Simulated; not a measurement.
**CH6O3Sn (SMILES C[Sn](O)(O)O) at wB97M-V/def2-SVP (core potential)**

What is the electronic atomisation energy of CH6O3Sn at wB97M-V/def2-SVP (core potential)? 

The results are computed with an electronic-structure code.

34 further runs of the same task are left out: 34 set aside as unsound or not needed.

### 1 The system as given

CH6O3Sn: 11 atoms, total charge 0, spin state singlet. SMILES: `C[Sn](O)(O)O`. Geometry: relaxed at PBE0-D4/def2-TZVP. This is one conformer, not always the lowest.

Bond lengths: C1–Sn2 2.109 Å, Sn2–O3 1.959 Å, Sn2–O4 1.959 Å, Sn2–O5 1.959 Å, C1–H6 1.089 Å, C1–H7 1.089 Å, C1–H8 1.089 Å, O3–H9 0.961 Å, O4–H10 0.961 Å, O5–H11 0.961 Å. Some angles: C1–Sn2–O3 112.6°, C1–Sn2–O4 112.6°, C1–Sn2–O5 112.6°, O3–Sn2–O4 106.2°, O3–Sn2–O5 106.2°, O4–Sn2–O5 106.2°, Sn2–C1–H6 109.0°, Sn2–C1–H7 109.1°, Sn2–C1–H8 109.0°, Sn2–O3–H9 111.8°.

### 2 The energy at wB97M-V/def2-SVP (core potential)

File job.yaml:

```yaml
basis:
  gaussian:
    orbitals: def2-SVP
crystal:
  periodic: [false, false, false]
  atoms:
    - {symbol: C, position_ang: [-1.634780, 0.821450, 0.161210]}
    - {symbol: Sn, position_ang: [0.242220, -0.121540, -0.023890]}
    - {symbol: O, position_ang: [0.658370, -1.274060, 1.505120]}
    - {symbol: O, position_ang: [1.718000, 1.160190, -0.160160]}
    - {symbol: O, position_ang: [0.358560, -1.259930, -1.614460]}
    - {symbol: H, position_ang: [-1.512400, 1.751180, 0.714920]}
    - {symbol: H, position_ang: [-2.026840, 1.031120, -0.832930]}
    - {symbol: H, position_ang: [-2.314250, 0.158830, 0.695300]}
    - {symbol: H, position_ang: [1.532360, -1.093390, 1.861260]}
    - {symbol: H, position_ang: [2.293460, 0.964390, -0.904370]}
    - {symbol: H, position_ang: [0.685300, -2.138250, -1.402000]}
magnetization:
  spin_polarized: false
  initial_magnetization: 0
hamiltonian:
  xc: {name: wB97M-V}
accuracy: high
output:
  orbitals: {seedname: orbitals}
```

Run with:

```sh
$ dft run job.yaml --threads 1 --pin off --max-ram 3480MiB --events-out events.jsonl --progress --plain --runs-dir runs
```

Output:

```text
Warning: RAYON_NUM_THREADS=1 ignored (pool sized by the plan → 1); use --threads N
Functional definition: wB97M-V
  name "wB97M-V"
  parameter omega = 0.3/bohr
  parameter cx = 0.15
  parameter cx01 = 1.007
  parameter cx10 = 0.259
  parameter css00 = 0.443
  parameter css04 = -1.437
  parameter css10 = -4.535
  parameter css20 = -3.390
  parameter css43 = 4.278
  parameter cos00 = 1.000
  parameter cos10 = 1.358
  parameter cos20 = 2.924
  parameter cos21 = -8.812
  parameter cos60 = -1.390
  parameter cos61 = 9.142
  parameter b = 6.0
  parameter c = 0.01
  gx(w, u) = 1 - cx + cx01*u + cx10*w
  gss(w, u) = css00 + css04*u^4 + css10*w + css20*w^2 + css43*w^4*u^3
  gos(w, u) = cos00 + cos10*w + (cos20 + cos21*u)*w^2 + (cos60 + cos61*u)*w^6
  exchange = spin_sum(e_x_unif_sr(omega)*gx(b97_w, b97_u_x)) + cx*exact_x_sr(omega) + exact_x_lr(omega)
  correlation = spin_sum(e_c_pw_mod_same_spin*gss(b97_w, b97_u_same))
      + integral(e_c_pw_mod_opposite_spin*gos(b97_w_opposite, b97_u_opposite)) + vv10(b, c)
2647 factors; integrals over basis functions are off by at most 1.1e-8 eV
452 factors; integrals over basis functions are off by at most 2.5e-9 eV
mean field evaluation 1: about -13087.9623 eV, gradient 7.6e1 eV
mean field evaluation 2: about -13086.9841 eV, gradient 8.2e1 eV
mean field evaluation 4: about -13098.5591 eV, gradient 1.9e0 eV
mean field evaluation 8: about -13098.7049 eV, gradient 8.4e-2 eV
mean field evaluation 16: about -13098.7050 eV, gradient 6.9e-5 eV
mean field -13098.70497055 eV, -481.3685290467 hartree, gradient 1.4e-8 eV, S^2 0.000000; 0 other end points of the search recorded, 0 dependent functions left out
reference -13098.70497604 eV, -481.3685292482 hartree; 29, 29 occupied and 83, 83 virtual orbitals, 2647 factors
Total energy: -13098.70497604 eV, -481.3685292482 hartree
```

Run time: 44 s. Hardware: 1 thread of AMD EPYC 9R45 (Zen 5), shared host; peak memory 0.89 GiB.

### 3 The C atom, same level

File in.yaml:

```yaml
crystal:
  periodic: [false, false, false]
  atoms:
    - symbol: C
      position_ang: [0.000000, 0.000000, 0.000000]
basis:
  gaussian:
    orbitals: def2-SVP
magnetization:
  spin_polarized: true
  initial_magnetization: 2
hamiltonian:
  xc: {name: wB97M-V}
accuracy: high
```

Run the same way, it converges to -37.79948 Eh (log not shown).

### 4 The H atom

File in.yaml:

```yaml
crystal:
  periodic: [false, false, false]
  atoms:
    - symbol: H
      position_ang: [0.000000, 0.000000, 0.000000]
basis:
  gaussian:
    orbitals: def2-SVP
magnetization:
  spin_polarized: true
  initial_magnetization: 1
hamiltonian:
  xc: {name: wB97M-V}
accuracy: high
```

Run the same way, it converges to -0.49171 Eh (log not shown).

### 5 The O atom at the same level

File molecule.yaml:

```yaml
crystal:
  periodic: [false, false, false]
  atoms:
    - {symbol: O, position_ang: [0.000000, 0.000000, 0.000000]}
basis:
  gaussian:
    orbitals: def2-SVP
magnetization:
  spin_polarized: true
  initial_magnetization: 2
hamiltonian:
  xc: {name: wB97M-V}
accuracy: high
```

Run with:

```sh
$ dft run molecule.yaml --threads 1 --pin off --max-ram 3480MiB --events-out events.jsonl --progress --plain --runs-dir runs
```

Output, shortened:

```text
Warning: RAYON_NUM_THREADS=1 ignored (pool sized by the plan → 1); use --threads N
Functional definition: wB97M-V
  name "wB97M-V"
[...]
  gx(w, u) = 1 - cx + cx01*u + cx10*w
  gss(w, u) = css00 + css04*u^4 + css10*w + css20*w^2 + css43*w^4*u^3
  gos(w, u) = cos00 + cos10*w + (cos20 + cos21*u)*w^2 + (cos60 + cos61*u)*w^6
[...]
      + integral(e_c_pw_mod_opposite_spin*gos(b97_w_opposite, b97_u_opposite)) + vv10(b, c)
95 factors; integrals over basis functions are off by at most 1.2e-9 eV
51 factors; integrals over basis functions are off by at most 6.6e-10 eV
[...]
mean field -2040.31517514 eV, -74.9801997112 hartree, gradient 8.3e-8 eV, S^2 2.002695; 0 other end points of the search recorded, 0 dependent functions left out
reference -2040.31517595 eV, -74.9801997410 hartree; 5, 3 occupied and 9, 11 virtual orbitals, 95 factors
Total energy: -2040.31517595 eV, -74.9801997410 hartree
```

Wall time 0.74 s (1 thread of AMD EPYC 9R45 (Zen 5), shared host); peak memory 0.18 GiB.

### 6 The Sn atom

File in.yaml:

```yaml
crystal:
  periodic: [false, false, false]
  atoms:
    - {symbol: Sn, position_ang: [0.000000, 0.000000, 0.000000]}
basis:
  gaussian:
    orbitals: def2-SVP
magnetization:
  spin_polarized: true
  initial_magnetization: 2
hamiltonian:
  xc: {name: wB97M-V}
accuracy: high
```

Run with:

```sh
$ dft run in.yaml --threads 1 --pin off --max-ram 3480MiB --events-out events.jsonl --progress --plain --runs-dir runs
```

Output, shortened:

```text
Warning: RAYON_NUM_THREADS=1 ignored (pool sized by the plan → 1); use --threads N
Functional definition: wB97M-V
  name "wB97M-V"
[...]
  gx(w, u) = 1 - cx + cx01*u + cx10*w
  gss(w, u) = css00 + css04*u^4 + css10*w + css20*w^2 + css43*w^4*u^3
  gos(w, u) = cos00 + cos10*w + (cos20 + cos21*u)*w^2 + (cos60 + cos61*u)*w^6
[...]
      + integral(e_c_pw_mod_opposite_spin*gos(b97_w_opposite, b97_u_opposite)) + vv10(b, c)
223 factors; integrals over basis functions are off by at most 2.0e-9 eV
94 factors; integrals over basis functions are off by at most 1.5e-9 eV
[...]
mean field -5828.71209422 eV, -214.2012186197 hartree, gradient 7.4e-8 eV, S^2 2.002928; 0 other end points of the search recorded, 0 dependent functions left out
reference -5828.71209615 eV, -214.2012186905 hartree; 12, 10 occupied and 14, 16 virtual orbitals, 223 factors
Total energy: -5828.71209615 eV, -214.2012186905 hartree
```

It took 5.4 s on 1 thread of AMD EPYC 9R45 (Zen 5), shared host; peak memory 0.37 GiB.

### 7 Results

At wB97M-V/def2-SVP (core potential):

```
                     quantity          value
       molecule: total energy  -481.36853 Eh
        molecule: HOMO energy      -10.46 eV
        molecule: LUMO energy        1.55 eV
      molecule: HOMO–LUMO gap       12.01 eV
         C atom: total energy   -37.79948 Eh
                 C atom: ⟨S²⟩          2.002
         H atom: total energy    -0.49171 Eh
                 H atom: ⟨S²⟩          0.750
         O atom: total energy   -74.98020 Eh
                 O atom: ⟨S²⟩          2.003
        Sn atom: total energy  -214.20122 Eh
                Sn atom: ⟨S²⟩          2.003
electronic atomisation energy      40.190 eV
```

Taking the molecule apart into free atoms costs 40.19 eV (927 kcal/mol), before zero-point energy and without spin-orbit coupling.
